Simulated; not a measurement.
**A two-dimensional sheet of ZnO of the honeycomb type: a line through an energy map**

Aim: follow the energy of a two-dimensional sheet of ZnO of the honeycomb type (2 atoms in the cell) along one coordinate, lattice constant a of the sheet (both vectors scaled alike), with the other held at buckling: height of Zn1 above O2 = 1.000 Å.

Program: an electronic-structure code. Level of theory: DFT LDA, scalar-relativistic, plane waves, PAW. These are calculated values, not measurements.

29 further runs of the same task are left out: 29 set aside as unsound or not needed.

**1. Starting point**

It takes space group P3m1 (No. 156, trigonal). The conventional cell has a = 3.078 Å, b = 3.078 Å, c = 28.000 Å, α = 90.00°, β = 90.00°, γ = 120.00°. Around Zn (site symmetry 3m) lie 3 O at 2.04 Å. Around O (site symmetry 3m) lie 3 Zn at 2.04 Å.

Coordinates:

```
CELL_PARAMETERS angstrom
3.07800 0.00000 0.00000
-1.53900 2.66563 0.00000
0.00000 0.00000 28.00000
ATOMIC_POSITIONS crystal
Zn 0.33333 0.66667 0.51786
O 0.66667 0.33333 0.48214
```

This is the geometry of the first run shown, built on a cell relaxed beforehand with the same method.

**2. What is varied**

Atoms count from 1 in the order of the input.

The lattice constant and the buckling of a sheet are varied, nothing relaxed.

- lattice constant a of the sheet (both vectors scaled alike): 8 values from 3.037 to 3.325 Å
- buckling: height of Zn1 above O2: 8 values from 0.000 to 1.000 Å

Nothing else is relaxed. Points are written as (first, second).

**3. Grid point (3.078 Å, 1.000 Å)**

The sheet is isolated along c: the input cuts the Coulomb interaction between periodic copies.

File input.yaml:

```yaml
crystal:
  lattice:
    - [3.078, 0.0, 0.0]
    - [-1.539, 2.6656261928, 0.0]
    - [0.0, 0.0, 28.0]
  atoms:
    - { symbol: Zn, position: [0.3333333333, 0.6666666667, 0.5178571429] }
    - { symbol: O, position: [0.6666666667, 0.3333333333, 0.4821428571] }
  periodic: [true, true, false]
basis:
  ecutwfc: 420
kpoints:
  mp_grid: { grid: [12, 12, 1] }
hamiltonian:
  xc: lda
  pseudopotentials: { kind: paw, paw: { folder: soft_1 } }
scf:
  occupations: { method: gaussian, width: 0.02 }
output:
  forces: true
  stress: true
  eigenvalues: true
```

Command:

```
dft run input.yaml --threads 1 --pin off --max-ram 3072MiB --backend cpu --events-out ev --progress --plain --runs-dir out
```

What it wrote, cut to the lines that bear on the results:

```text
Warning: <dir> the record states the generating functional pbe (its physics header spells it `PBE`), which answers neither for hamiltonian.xc's functional nor for the lda family's — results may be inconsistent (PPs are generated against a specific XC)
[...]
Warning: RAYON_NUM_THREADS=1 ignored (pool sized by the plan → 1); use --threads N
[...]
Pseudopotentials: kind: paw
Pseudopotential: Zn, paw, valence charge 12, recommended cutoff 420 eV (normal), <dir>
Pseudopotential: O, paw, valence charge 6, recommended cutoff 420 eV (normal), <dir>
Functional definition: SPW92
[...]
Crystal: 2 atoms, lattice volume = 229.734 Å³
Basis set: ecut = 420 eV, 4461 PW (Γ)
Bands: 13, of which v1, the nominal top of the filled ones, is band 9 counted from 1 (8 counted from 0)
Symmetry: 6 space group operations
Space group: P3m1 (ITA 156), of the structure as read, at distance tolerance 6.1e-5 Å
k-points: 19 of 144 (time reversal used)
[...]
SCF iter   1: F=—  HF=-3801.908236 eV  |F-HF|=—  |Δ(HF+E_count)|=         —  Δρ=5.10e-2  dr2=1.36e1  ethr=3.10e-3  ⟨swp⟩=9.9  Hψ=2221  notcnv=0
[...]
SCF iter  15: F=-3799.364665 eV  HF=-3799.364665 eV  |F-HF|=1.30e-8  |Δ(HF+E_count)|=   9.25e-7  Δρ=6.35e-6  dr2=7.97e-8  ethr=5.56e-10  ⟨swp⟩=12.5  Hψ=2202  notcnv=0
[...]
SCF converged after 15 iterations
Free energy (F): -3799.364665 eV
[...]
E sigma→0 (E₀):  -3799.364575 eV
Entropy (-TS):   -0.000180 eV (-0.090 meV/atom)
Fermi energy:    -5.905543 eV
[...]
--- Forces (eV/Å), atoms counted from 1 ---
  atom   1  Zn    -0.00000000    -0.00000000    -4.27929622
  atom   2  O      0.00000000    -0.00000000     4.27904066
[...]
--- 2D stress c σ (N/m, compression-positive) ---
       -3.413605       0.000000       0.000000
        0.000000      -3.413605       0.000000
        0.000000       0.000000       0.000000
  P = ½ c Tr σ = -3.4136 N/m
--- Band table (eV; the first three rows and the last of 19) ---
  k-point 0: bands = ["-22.5673", "-12.0549", "-11.9348", "-11.9348", "-11.4546", "-11.4546", "-9.8667", "-5.9182", "-5.9182", "-5.9009", "-2.7314 (-2.7417°)", "-2.0441", "-0.9786"]
[...]
  ° read free of the cell's end (the report's vacuum.weakly_bound_levels)
```

Wall time 9.5 s (1 thread of AMD EPYC 7R43 (Zen 3), shared host); peak memory 0.43 GiB.

Read from this run: work function 3.38 eV (top face), 8.43 eV (bottom face); gap on the mesh 17 meV, too small against the smearing to count.

**4. Point (3.119 Å, 1.000 Å)**

Changes to input.yaml since step 3:

```diff
@@ -2,4 +2,4 @@
   lattice:
-    - [3.078, 0.0, 0.0]
-    - [-1.539, 2.6656261928, 0.0]
+    - [3.119, 0.0, 0.0]
+    - [-1.5595, 2.7011332344, 0.0]
     - [0.0, 0.0, 28.0]
```

Command:

```
dft run input.yaml --threads 1 --pin off --max-ram 3072MiB --backend cpu --events-out ev --progress --plain --runs-dir out
```

What it wrote, cut to the lines that bear on the results:

```text
[...]
SCF converged after 15 iterations
Free energy (F): -3799.311985 eV
[...]
E sigma→0 (E₀):  -3799.311985 eV
Entropy (-TS):   -0.000000 eV (-0.000 meV/atom)
Fermi energy:    -5.903918 eV
[...]
--- Forces (eV/Å), atoms counted from 1 ---
  atom   1  Zn    -0.00000000     0.00000000    -4.37625863
  atom   2  O      0.00000000     0.00000000     4.37599021
[...]
--- 2D stress c σ (N/m, compression-positive) ---
       -4.254667      -0.000000      -0.000000
       -0.000000      -4.254667       0.000000
        0.000000       0.000000       0.000000
  P = ½ c Tr σ = -4.2547 N/m
--- Band table (eV; the first three rows and the last of 19) ---
  k-point 0: bands = ["-22.4312", "-11.9794", "-11.8807", "-11.8807", "-11.4381", "-11.4381", "-9.7806", "-5.9571", "-5.9571", "-5.8532", "-2.7127 (-2.7232°)", "-2.0418", "-0.9881"]
[...]
  ° read free of the cell's end (the report's vacuum.weakly_bound_levels)
```

Wall time 10 s (1 thread of AMD EPYC 7R43 (Zen 3), shared host); peak memory 0.43 GiB.

Read from this run: gap on the mesh 0.10 eV (a mesh can miss band crossings, so it may be none).

**5. Grid point (3.160 Å, 1.000 Å)**

Changes to input.yaml since step 4:

```diff
@@ -2,4 +2,4 @@
   lattice:
-    - [3.119, 0.0, 0.0]
-    - [-1.5595, 2.7011332344, 0.0]
+    - [3.16, 0.0, 0.0]
+    - [-1.58, 2.7366402759, 0.0]
     - [0.0, 0.0, 28.0]
```

Command:

```
dft run input.yaml --threads 1 --pin off --max-ram 3072MiB --backend cpu --events-out ev --progress --plain --runs-dir out
```

What it wrote, cut to the lines that bear on the results:

```text
Warning: <dir> the record states the generating functional pbe (its physics header spells it `PBE`), which answers neither for hamiltonian.xc's functional nor for the lda family's — results may be inconsistent (PPs are generated against a specific XC)
[...]
Warning: RAYON_NUM_THREADS=1 ignored (pool sized by the plan → 1); use --threads N
[...]
[... 4 set-up lines as earlier in the session ...]
[...]
Crystal: 2 atoms, lattice volume = 242.138 Å³
Basis set: ecut = 420 eV, 4689 PW (Γ)
Bands: 13, of which v1, the nominal top of the filled ones, is band 9 counted from 1 (8 counted from 0)
[... 1 set-up line as earlier in the session ...]
Space group: P3m1 (ITA 156), of the structure as read, at distance tolerance 6.2e-5 Å
k-points: 19 of 144 (time reversal used)
[...]
SCF iter   1: F=—  HF=-3801.782712 eV  |F-HF|=—  |Δ(HF+E_count)|=         —  Δρ=4.96e-2  dr2=1.36e1  ethr=3.10e-3  ⟨swp⟩=9.7  Hψ=2200  notcnv=0
[...]
SCF iter  15: F=-3799.247332 eV  HF=-3799.247331 eV  |F-HF|=2.01e-7  |Δ(HF+E_count)|=   1.77e-6  Δρ=3.07e-6  dr2=1.59e-8  ethr=5.56e-10  ⟨swp⟩=12.2  Hψ=2076  notcnv=0
[...]
SCF converged after 15 iterations
Free energy (F): -3799.247332 eV
[...]
E sigma→0 (E₀):  -3799.247332 eV
Fermi energy:    -5.917136 eV
[...]
--- Forces (eV/Å), atoms counted from 1 ---
  atom   1  Zn    -0.00000000    -0.00000000    -4.43300324
  atom   2  O      0.00000000    -0.00000000     4.43277644
[...]
--- 2D stress c σ (N/m, compression-positive) ---
       -5.016705       0.000000       0.000000
        0.000000      -5.016705       0.000000
        0.000000       0.000000       0.000000
  P = ½ c Tr σ = -5.0167 N/m
--- Band table (eV; the first three rows and the last of 19) ---
  k-point 0: bands = ["-22.3225", "-11.9311", "-11.8514", "-11.8514", "-11.4435", "-11.4435", "-9.7070", "-6.0140", "-6.0140", "-5.8217", "-2.7062 (-2.7154°)", "-2.0340", "-1.0011"]
[...]
  ° read free of the cell's end (the report's vacuum.weakly_bound_levels)
```

Run time: 9.5 s. Hardware: 1 thread of AMD EPYC 7R43 (Zen 3), shared host; peak memory 0.43 GiB.

Read from this run: gap on the mesh 0.19 eV (a mesh can miss band crossings, so it may be none).

**6. Point (3.201 Å, 1.000 Å)**

Changes to input.yaml since step 5:

```diff
@@ -2,4 +2,4 @@
   lattice:
-    - [3.16, 0.0, 0.0]
-    - [-1.58, 2.7366402759, 0.0]
+    - [3.201, 0.0, 0.0]
+    - [-1.6005, 2.7721473175, 0.0]
     - [0.0, 0.0, 28.0]
```

Command:

```
dft run input.yaml --threads 1 --pin off --max-ram 3072MiB --backend cpu --events-out ev --progress --plain --runs-dir out
```

What it wrote, cut to the lines that bear on the results:

```text
[...]
SCF converged after 15 iterations
Free energy (F): -3799.171892 eV
[...]
E sigma→0 (E₀):  -3799.171892 eV
Fermi energy:    -5.931048 eV
[...]
--- Forces (eV/Å), atoms counted from 1 ---
  atom   1  Zn    -0.00000000    -0.00000000    -4.46822466
  atom   2  O      0.00000000    -0.00000000     4.46801281
[...]
--- 2D stress c σ (N/m, compression-positive) ---
       -5.673278       0.000000       0.000000
        0.000000      -5.673278       0.000000
        0.000000       0.000000       0.000000
  P = ½ c Tr σ = -5.6733 N/m
--- Band table (eV; the first three rows and the last of 19) ---
  k-point 0: bands = ["-22.2217", "-11.8934", "-11.8291", "-11.8291", "-11.4540", "-11.4540", "-9.6343", "-6.0691", "-6.0691", "-5.7940", "-2.7000 (-2.7081°)", "-2.0255", "-1.0137"]
[...]
  ° read free of the cell's end (the report's vacuum.weakly_bound_levels)
```

It took 11 s on 1 thread of AMD EPYC 7R43 (Zen 3), shared host; peak memory 0.45 GiB.

This gives gap on the mesh 0.28 eV (a mesh can miss band crossings, so it may be none).

**7. Point (3.284 Å, 1.000 Å)**

Changes to input.yaml since step 6:

```diff
@@ -2,4 +2,4 @@
   lattice:
-    - [3.201, 0.0, 0.0]
-    - [-1.6005, 2.7721473175, 0.0]
+    - [3.284, 0.0, 0.0]
+    - [-1.642, 2.844027426, 0.0]
     - [0.0, 0.0, 28.0]
```

Command:

```
dft run input.yaml --threads 1 --pin off --max-ram 3072MiB --backend cpu --events-out ev --progress --plain --runs-dir out
```

What it wrote, cut to the lines that bear on the results:

```text
Warning: <dir> the record states the generating functional pbe (its physics header spells it `PBE`), which answers neither for hamiltonian.xc's functional nor for the lda family's — results may be inconsistent (PPs are generated against a specific XC)
[...]
Warning: RAYON_NUM_THREADS=1 ignored (pool sized by the plan → 1); use --threads N
[...]
[... 4 set-up lines as earlier in the session ...]
[...]
Crystal: 2 atoms, lattice volume = 261.514 Å³
Basis set: ecut = 420 eV, 5205 PW (Γ)
Bands: 13, of which v1, the nominal top of the filled ones, is band 9 counted from 1 (8 counted from 0)
[... 1 set-up line as earlier in the session ...]
Space group: P3m1 (ITA 156), of the structure as read, at distance tolerance 6.4e-5 Å
k-points: 19 of 144 (time reversal used)
[...]
SCF iter   1: F=—  HF=-3801.531358 eV  |F-HF|=—  |Δ(HF+E_count)|=         —  Δρ=4.82e-2  dr2=1.37e1  ethr=3.10e-3  ⟨swp⟩=9.6  Hψ=2171  notcnv=0
[...]
SCF iter  14: F=-3798.990634 eV  HF=-3798.990634 eV  |F-HF|=1.63e-8  |Δ(HF+E_count)|=   2.68e-7  Δρ=3.31e-6  dr2=2.11e-8  ethr=5.56e-10  ⟨swp⟩=12.1  Hψ=2041  notcnv=0
[...]
SCF converged after 14 iterations
Free energy (F): -3798.990634 eV
[...]
E sigma→0 (E₀):  -3798.990634 eV
Fermi energy:    -5.959208 eV
[...]
--- Forces (eV/Å), atoms counted from 1 ---
  atom   1  Zn    -0.00000000    -0.00000000    -4.48458725
  atom   2  O      0.00000000     0.00000000     4.48430686
[...]
--- 2D stress c σ (N/m, compression-positive) ---
       -6.721995      -0.000000      -0.000000
       -0.000000      -6.721995       0.000000
        0.000000       0.000000       0.000000
  P = ½ c Tr σ = -6.7220 N/m
--- Band table (eV; the first three rows and the last of 19) ---
  k-point 0: bands = ["-22.0381", "-11.8440", "-11.8004", "-11.8004", "-11.4863", "-11.4863", "-9.4887", "-6.1702", "-6.1702", "-5.7489", "-2.6938 (-2.6994°)", "-2.0081", "-1.0400"]
[...]
  ° read free of the cell's end (the report's vacuum.weakly_bound_levels)
```

Run time: 9.8 s. Hardware: 1 thread of AMD EPYC 7R43 (Zen 3), shared host; peak memory 0.45 GiB.

This gives gap on the mesh 0.42 eV (a mesh can miss band crossings, so it may be none).

**8. The run at (3.325 Å, 1.000 Å)**

Changes to input.yaml since step 7:

```diff
@@ -2,4 +2,4 @@
   lattice:
-    - [3.284, 0.0, 0.0]
-    - [-1.642, 2.844027426, 0.0]
+    - [3.325, 0.0, 0.0]
+    - [-1.6625, 2.8795344676, 0.0]
     - [0.0, 0.0, 28.0]
```

Command:

```
dft run input.yaml --threads 1 --pin off --max-ram 3072MiB --backend cpu --events-out ev --progress --plain --runs-dir out
```

What it wrote, cut to the lines that bear on the results:

```text
[...]
SCF converged after 15 iterations
Free energy (F): -3798.889211 eV
[...]
E sigma→0 (E₀):  -3798.889211 eV
Fermi energy:    -5.972823 eV
[...]
--- Forces (eV/Å), atoms counted from 1 ---
  atom   1  Zn    -0.00000000     0.00000000    -4.46969216
  atom   2  O      0.00000000    -0.00000000     4.46945330
[...]
--- 2D stress c σ (N/m, compression-positive) ---
       -7.119427       0.000000       0.000000
        0.000000      -7.119427       0.000000
        0.000000       0.000000       0.000000
  P = ½ c Tr σ = -7.1194 N/m
--- Band table (eV; the first three rows and the last of 19) ---
  k-point 0: bands = ["-21.9561", "-11.8303", "-11.7929", "-11.7929", "-11.5062", "-11.5062", "-9.4177", "-6.2148", "-6.2148", "-5.7314", "-2.6919 (-2.6964°)", "-1.9953", "-1.0483"]
[...]
  ° read free of the cell's end (the report's vacuum.weakly_bound_levels)
```

It took 10 s on 1 thread of AMD EPYC 7R43 (Zen 3), shared host; peak memory 0.45 GiB.

From the log: gap on the mesh 0.48 eV (a mesh can miss band crossings, so it may be none).

**9. What came out**

| lattice constant a of the sheet (both vectors scaled alike) (Å) | step | energy (meV/atom) | slope (meV/atom per Å) | band gap on the k-mesh (eV) |
| --- | --- | --- | --- | --- |
| 3.037 | – | 0 | 407 | 0.00 |
| 3.078 | 3 | 20 | 568 | 0.02 |
| 3.119 | 4 | 46 | 717 | 0.10 |
| 3.160 | 5 | 79 | 857 | 0.19 |
| 3.201 | 6 | 117 | 982 | 0.28 |
| 3.243 | – | 160 | 1095 | 0.35 |
| 3.284 | 7 | 207 | 1193 | 0.42 |
| 3.325 | 8 | 258 | 1280 | 0.48 |

Energies count from the lowest point of the line. Rows without a step come from runs not printed here or follow by symmetry. Slopes come from the forces (and the stress, where the cell changes), not from differences of energies.

**Reading.** The energy is lowest at the end of the line, 3.037 Å, so the minimum along this coordinate may lie outside the range. The highest point computed, at 3.325 Å, lies 258 meV/atom above the lowest. The gap on the mesh reads zero on part of the line; semilocal functionals close small gaps early. This is one cut through a surface in two coordinates; the map's lowest point lies off it. The gap on the mesh closes on part of the grid. The final runs have no spin polarisation, so no magnetic state was tried and one may lie lower.
